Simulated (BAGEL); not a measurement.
**triplet BAsH5F at 5 levels**

We compute a comparison of 5 runs (UHF/STO-3G, UHF/3-21G, ROHF/6-31G*, ROHF/def2-SVP, UHF/def2-SVP) of triplet BAsH5F. 

The results are computed with BAGEL 1.2.2.

16 further runs of the same task are left out: 16 set aside as unsound or not needed.

## 1. The molecule

The species is BAsH5F (8 atoms), meant as a triplet with charge 0. SMILES of the parent species: `F[BH2-][AsH3+]`. The shape comes from GFN2-xTB, which is rough for such elements, and wasn't checked as a minimum. That shape belongs to the parent species and isn't relaxed for this state.

Bond lengths: F1–B2 1.328 Å, B2–H4 1.175 Å, B2–H5 1.175 Å, As3–H6 1.489 Å, As3–H7 1.508 Å, As3–H8 1.489 Å. Angles: F1–B2–H4 116.9°, F1–B2–H5 116.9°, H4–B2–H5 124.2°, H6–As3–H7 90.4°, H6–As3–H8 90.1°, H7–As3–H8 90.5°.

## 2. A single-point energy at UHF/STO-3G (density fitting with qzvpp-jkfit) (run 1)

Input file job.json:

```json
{ "bagel" : [

{
  "title" : "molecule",
  "basis" : "sto-3g",
  "df_basis" : "qzvpp-jkfit",
  "angstrom" : "true",
  "geometry" : [
    { "atom" : "F", "xyz" : [   -1.790160,    0.365380,   -0.127030 ] },
    { "atom" : "B", "xyz" : [   -0.949040,    0.369490,   -1.154890 ] },
    { "atom" : "As", "xyz" : [    0.927300,   -0.263750,    0.525450 ] },
    { "atom" : "H", "xyz" : [   -0.525090,    1.412750,   -1.490370 ] },
    { "atom" : "H", "xyz" : [   -0.911630,   -0.601610,   -1.815410 ] },
    { "atom" : "H", "xyz" : [    0.684000,    0.688510,    1.644570 ] },
    { "atom" : "H", "xyz" : [    2.274660,   -0.615490,    1.104380 ] },
    { "atom" : "H", "xyz" : [    0.289970,   -1.355280,    1.313290 ] }
  ]
},
{
  "title" : "uhf",
  "nopen" : 2
},
{
  "title" : "print",
  "file" : "orbitals.molden",
  "orbitals" : "true"
}

]}
```

Launch:

```bash
$ BAGEL_NUM_THREADS=1 BAGEL job.json > job.out
```

Output:

```text
* using 1 threads per process

  ===============================================================
  ===============================================================

  *** Geometry ***

  { "atom" : "F", "xyz" : [     -3.382912,      0.690468,     -0.240052 ] },
  { "atom" : "B", "xyz" : [     -1.793426,      0.698235,     -2.182426 ] },
  { "atom" : "As", "xyz" : [      1.752343,     -0.498415,      0.992957 ] },
  { "atom" : "H", "xyz" : [     -0.992276,      2.669711,     -2.816391 ] },
  { "atom" : "H", "xyz" : [     -1.722731,     -1.136878,     -3.430628 ] },
  { "atom" : "H", "xyz" : [      1.292573,      1.301095,      3.107787 ] },
  { "atom" : "H", "xyz" : [      4.298484,     -1.163108,      2.086976 ] },
  { "atom" : "H", "xyz" : [      0.547964,     -2.561108,      2.481758 ] },

  Number of auxiliary basis functions:      508

  Since a DF basis is specified, we compute 2- and 3-index integrals:
    o Being stored without compression. Storage requirement is 0.004 GB

  Number of basis functions:       33
  Number of electrons      :       52

    * METHOD: MOLECULE                             0.20

  *** Open-shell HF ***

  === Nuclear Repulsion ===
   170.3642577555

      * DIIS with orbital gradients will be used.

  === UHF iteration (sto-3g) ===
      0      -2334.26500996          0.01871834           0.06
      1      -2334.31087127          0.00434377           0.06
      2      -2334.31531460          0.00173634           0.06
      3      -2334.31683891          0.00103648           0.06
      4      -2334.31782696          0.00071242           0.06
      5      -2334.31868552          0.00028147           0.06
      6      -2334.31877382          0.00021120           0.06
      7      -2334.31883180          0.00014650           0.06
      8      -2334.31887349          0.00006048           0.06
      9      -2334.31888013          0.00002354           0.06
     10      -2334.31888097          0.00000726           0.06
     11      -2334.31888102          0.00000268           0.06
     12      -2334.31888103          0.00000104           0.06
     13      -2334.31888103          0.00000044           0.06
     14      -2334.31888103          0.00000011           0.06
     15      -2334.31888103          0.00000005           0.06
     16      -2334.31888103          0.00000001           0.06
     17      -2334.31888103          0.00000001           0.06
    * SCF iteration converged.

    * S^2 (UHF) is 2.0163

    * Permanent dipole moment:
           (   -0.906419,     0.329592,    -0.952555) a.u.

    * METHOD: UHF                                  1.26

    * METHOD: PRINT                                0.00

  ===============================================================
```

It took 1.6 s on 1 thread of Arm Neoverse V2, shared host.

## 3. The energy at UHF/3-21G (density fitting with qzvpp-jkfit) (run 2)

Input file input.json:

```json
{ "bagel": [

{
  "title": "molecule",
  "basis": "3-21g",
  "df_basis": "qzvpp-jkfit",
  "angstrom": "true",
  "geometry": [
    { "atom": "F", "xyz": [   -1.790160,    0.365380,   -0.127030 ] },
    { "atom": "B", "xyz": [   -0.949040,    0.369490,   -1.154890 ] },
    { "atom": "As", "xyz": [    0.927300,   -0.263750,    0.525450 ] },
    { "atom": "H", "xyz": [   -0.525090,    1.412750,   -1.490370 ] },
    { "atom": "H", "xyz": [   -0.911630,   -0.601610,   -1.815410 ] },
    { "atom": "H", "xyz": [    0.684000,    0.688510,    1.644570 ] },
    { "atom": "H", "xyz": [    2.274660,   -0.615490,    1.104380 ] },
    { "atom": "H", "xyz": [    0.289970,   -1.355280,    1.313290 ] }
  ]
},
{ "title": "uhf", "nopen": 2 },
{ "title": "print", "file": "orbitals.molden", "orbitals": "true" }

]}
```

Launch:

```bash
$ BAGEL_NUM_THREADS=1 BAGEL input.json > input.out
```

Output:

```text
* using 1 threads per process

  ===============================================================
  ===============================================================

  *** Geometry ***

  { "atom" : "F", "xyz" : [     -3.382912,      0.690468,     -0.240052 ] },
  { "atom" : "B", "xyz" : [     -1.793426,      0.698235,     -2.182426 ] },
  { "atom" : "As", "xyz" : [      1.752343,     -0.498415,      0.992957 ] },
  { "atom" : "H", "xyz" : [     -0.992276,      2.669711,     -2.816391 ] },
  { "atom" : "H", "xyz" : [     -1.722731,     -1.136878,     -3.430628 ] },
  { "atom" : "H", "xyz" : [      1.292573,      1.301095,      3.107787 ] },
  { "atom" : "H", "xyz" : [      4.298484,     -1.163108,      2.086976 ] },
  { "atom" : "H", "xyz" : [      0.547964,     -2.561108,      2.481758 ] },

  Number of auxiliary basis functions:      508

  Since a DF basis is specified, we compute 2- and 3-index integrals:
    o Being stored without compression. Storage requirement is 0.010 GB

  Number of basis functions:       50
  Number of electrons      :       52

    * METHOD: MOLECULE                             0.20

  *** Open-shell HF ***

  === Nuclear Repulsion ===
   170.3642577555

      * DIIS with orbital gradients will be used.

  === UHF iteration (3-21g) ===
      0      -2349.41385541          0.03974780           0.10
      1      -2349.50896358          0.02183505           0.10
      2      -2349.52792570          0.01255314           0.10
      3      -2349.53592591          0.00170158           0.10
      4      -2349.53890955          0.00127011           0.10
      5      -2349.54084531          0.00082374           0.10
      6      -2349.54222342          0.00033336           0.10
      7      -2349.54234060          0.00015923           0.10
      8      -2349.54235747          0.00009002           0.10
      9      -2349.54236369          0.00005100           0.10
     10      -2349.54236564          0.00001921           0.10
     11      -2349.54236603          0.00000621           0.10
     12      -2349.54236613          0.00000296           0.10
     13      -2349.54236616          0.00000166           0.10
     14      -2349.54236617          0.00000090           0.10
     15      -2349.54236617          0.00000025           0.10
     16      -2349.54236617          0.00000012           0.10
     17      -2349.54236617          0.00000008           0.10
     18      -2349.54236617          0.00000004           0.10
     19      -2349.54236617          0.00000002           0.10
     20      -2349.54236617          0.00000001           0.10
    * SCF iteration converged.

    * S^2 (UHF) is 2.0172

    * Permanent dipole moment:
           (   -0.745494,     0.199720,    -0.342085) a.u.

    * METHOD: UHF                                  2.28

    * METHOD: PRINT                                0.00

  ===============================================================
```

Wall time 2.6 s (1 thread of Arm Neoverse V2, shared host).

## 4. The energy at ROHF/6-31G(d) (density fitting with qzvpp-jkfit, spherical functions) (run 3)

Input file input.json:

```json
{ "bagel": [

{
  "title": "molecule",
  "basis": "6-31gs.json",
  "df_basis": "qzvpp-jkfit",
  "angstrom": "true",
  "geometry": [
    { "atom": "F", "xyz": [      -1.790160,       0.365380,      -0.127030 ] },
    { "atom": "B", "xyz": [      -0.949040,       0.369490,      -1.154890 ] },
    { "atom": "As", "xyz": [       0.927300,      -0.263750,       0.525450 ] },
    { "atom": "H", "xyz": [      -0.525090,       1.412750,      -1.490370 ] },
    { "atom": "H", "xyz": [      -0.911630,      -0.601610,      -1.815410 ] },
    { "atom": "H", "xyz": [       0.684000,       0.688510,       1.644570 ] },
    { "atom": "H", "xyz": [       2.274660,      -0.615490,       1.104380 ] },
    { "atom": "H", "xyz": [       0.289970,      -1.355280,       1.313290 ] }
  ]
},

{ "title": "rohf", "charge": 0, "nopen": 2 },

{ "title": "print", "file": "orbitals.molden", "orbitals": "true" }

]}
```

The basis set 6-31G* is read from a file made from the Basis Set Exchange's data (not shown).

Launch:

```bash
$ BAGEL_NUM_THREADS=1 BAGEL input.json > input.out
```

Output:

```text
* using 1 threads per process

  ===============================================================
  ===============================================================

  *** Geometry ***

  { "atom" : "F", "xyz" : [     -3.382912,      0.690468,     -0.240052 ] },
  { "atom" : "B", "xyz" : [     -1.793426,      0.698235,     -2.182426 ] },
  { "atom" : "As", "xyz" : [      1.752343,     -0.498415,      0.992957 ] },
  { "atom" : "H", "xyz" : [     -0.992276,      2.669711,     -2.816391 ] },
  { "atom" : "H", "xyz" : [     -1.722731,     -1.136878,     -3.430628 ] },
  { "atom" : "H", "xyz" : [      1.292573,      1.301095,      3.107787 ] },
  { "atom" : "H", "xyz" : [      4.298484,     -1.163108,      2.086976 ] },
  { "atom" : "H", "xyz" : [      0.547964,     -2.561108,      2.481758 ] },

  Number of auxiliary basis functions:      508

  Since a DF basis is specified, we compute 2- and 3-index integrals:
    o Being stored without compression. Storage requirement is 0.020 GB

  Number of basis functions:       70
  Number of electrons      :       52

    * METHOD: MOLECULE                             0.27

  *** Open-shell HF ***

  === Nuclear Repulsion ===
   170.3642577555

      * DIIS with orbital gradients will be used.

  === ROHF iteration (6-31gs.json) ===
      0      -2360.56538397          0.03335711           0.15
      1      -2360.66982701          0.01979856           0.15
      2      -2360.69790918          0.01194910           0.15
      3      -2360.71220783          0.00174665           0.15
      4      -2360.71522142          0.00105138           0.15
      5      -2360.71650902          0.00063143           0.15
      6      -2360.71749219          0.00025965           0.15
      7      -2360.71767075          0.00013427           0.15
      8      -2360.71771195          0.00005858           0.15
      9      -2360.71771691          0.00003081           0.15
[... 10 lines of this table left out ...]
     20      -2360.71771495          0.00000006           0.15
     21      -2360.71771495          0.00000003           0.15
     22      -2360.71771495          0.00000001           0.15
     23      -2360.71771495          0.00000001           0.15
    * SCF iteration converged.

    * S^2 (ROHF) is 2.0000

    * Permanent dipole moment:
           (   -0.753111,     0.229545,    -0.521640) a.u.

    * METHOD: ROHF                                 3.87

    * METHOD: PRINT                                0.01

  ===============================================================
```

It took 4.5 s on 1 thread of Arm Neoverse V2, shared host; peak memory 0.11 GiB.

Run 4 isn't shown in full; the table further down has it.

## 5. A single-point energy at UHF/def2-SVP (density fitting with qzvpp-jkfit) (run 5)

Edit input.json of step 4 so:

```diff
@@ -4,3 +4,3 @@
   "title": "molecule",
-  "basis": "6-31gs.json",
+  "basis": "svp",
   "df_basis": "qzvpp-jkfit",
@@ -19,3 +19,3 @@
 
-{ "title": "rohf", "charge": 0, "nopen": 2 },
+{ "title": "uhf", "nopen": 2 },
```

Launch:

```bash
$ BAGEL_NUM_THREADS=1 BAGEL input.json > input.out
```

Output:

```text
* using 1 threads per process

  ===============================================================
  ===============================================================

  *** Geometry ***

  { "atom" : "F", "xyz" : [     -3.382912,      0.690468,     -0.240052 ] },
  { "atom" : "B", "xyz" : [     -1.793426,      0.698235,     -2.182426 ] },
  { "atom" : "As", "xyz" : [      1.752343,     -0.498415,      0.992957 ] },
  { "atom" : "H", "xyz" : [     -0.992276,      2.669711,     -2.816391 ] },
  { "atom" : "H", "xyz" : [     -1.722731,     -1.136878,     -3.430628 ] },
  { "atom" : "H", "xyz" : [      1.292573,      1.301095,      3.107787 ] },
  { "atom" : "H", "xyz" : [      4.298484,     -1.163108,      2.086976 ] },
  { "atom" : "H", "xyz" : [      0.547964,     -2.561108,      2.481758 ] },

  Number of auxiliary basis functions:      508

  Since a DF basis is specified, we compute 2- and 3-index integrals:
    o Being stored without compression. Storage requirement is 0.029 GB

  Number of basis functions:       85
  Number of electrons      :       52

    * METHOD: MOLECULE                             0.26

  *** Open-shell HF ***

  === Nuclear Repulsion ===
   170.3642577555

      * DIIS with orbital gradients will be used.

  === UHF iteration (svp) ===
      0      -2360.45746473          0.02965146           0.19
      1      -2360.59278767          0.01771432           0.19
      2      -2360.62794451          0.01041975           0.19
      3      -2360.64522376          0.00168460           0.19
      4      -2360.64991745          0.00123743           0.19
      5      -2360.65198978          0.00088057           0.19
      6      -2360.65461405          0.00038145           0.19
      7      -2360.65496749          0.00021016           0.19
      8      -2360.65510154          0.00009206           0.19
      9      -2360.65511047          0.00004461           0.19
[... 13 lines of this table left out ...]
     23      -2360.65511530          0.00000003           0.20
     24      -2360.65511530          0.00000002           0.19
     25      -2360.65511530          0.00000001           0.19
     26      -2360.65511530          0.00000001           0.19
    * SCF iteration converged.

    * S^2 (UHF) is 2.0181

    * Permanent dipole moment:
           (   -0.652181,     0.182004,    -0.345017) a.u.

    * METHOD: UHF                                  5.41

    * METHOD: PRINT                                0.01

  ===============================================================
```

Wall time 6 s (1 thread of Arm Neoverse V2, shared host); peak memory 0.13 GiB.

## 6. The series

| run | level | energy (Eh) | dipole moment (D) | ⟨S²⟩ | wall time |
| --- | --- | --- | --- | --- | --- |
| 1 | UHF/STO-3G (density fitting with qzvpp-jkfit) | -2334.318881 | 3.45 | 2.016 | 1.6 s |
| 2 | UHF/3-21G (density fitting with qzvpp-jkfit) | -2349.542366 | 2.15 | 2.017 | 2.6 s |
| 3 | ROHF/6-31G* (density fitting with qzvpp-jkfit, spherical functions) | -2360.717715 | 2.40 | 2.000 | 4.5 s |
| 4 | ROHF/def2-SVP (density fitting with qzvpp-jkfit) | -2360.649119 | 1.94 | 2.000 | 5.7 s |
| 5 | UHF/def2-SVP (density fitting with qzvpp-jkfit) | -2360.655115 | 1.93 | 2.018 | 6 s |

## 7. What came out

| quantity | value |
| --- | --- |
| run 5: total energy | -2360.65512 Eh |
| run 5: dipole moment | 1.93 D |
| run 5: ⟨S²⟩ | 2.018 |

What this shows: The dipole moment (its size) runs from 1.93 D (UHF/def2-SVP) to 3.45 D (UHF/STO-3G). In run 1 the basis is minimal, so the values are rough. All runs together took 21 s, the longest 6 s.
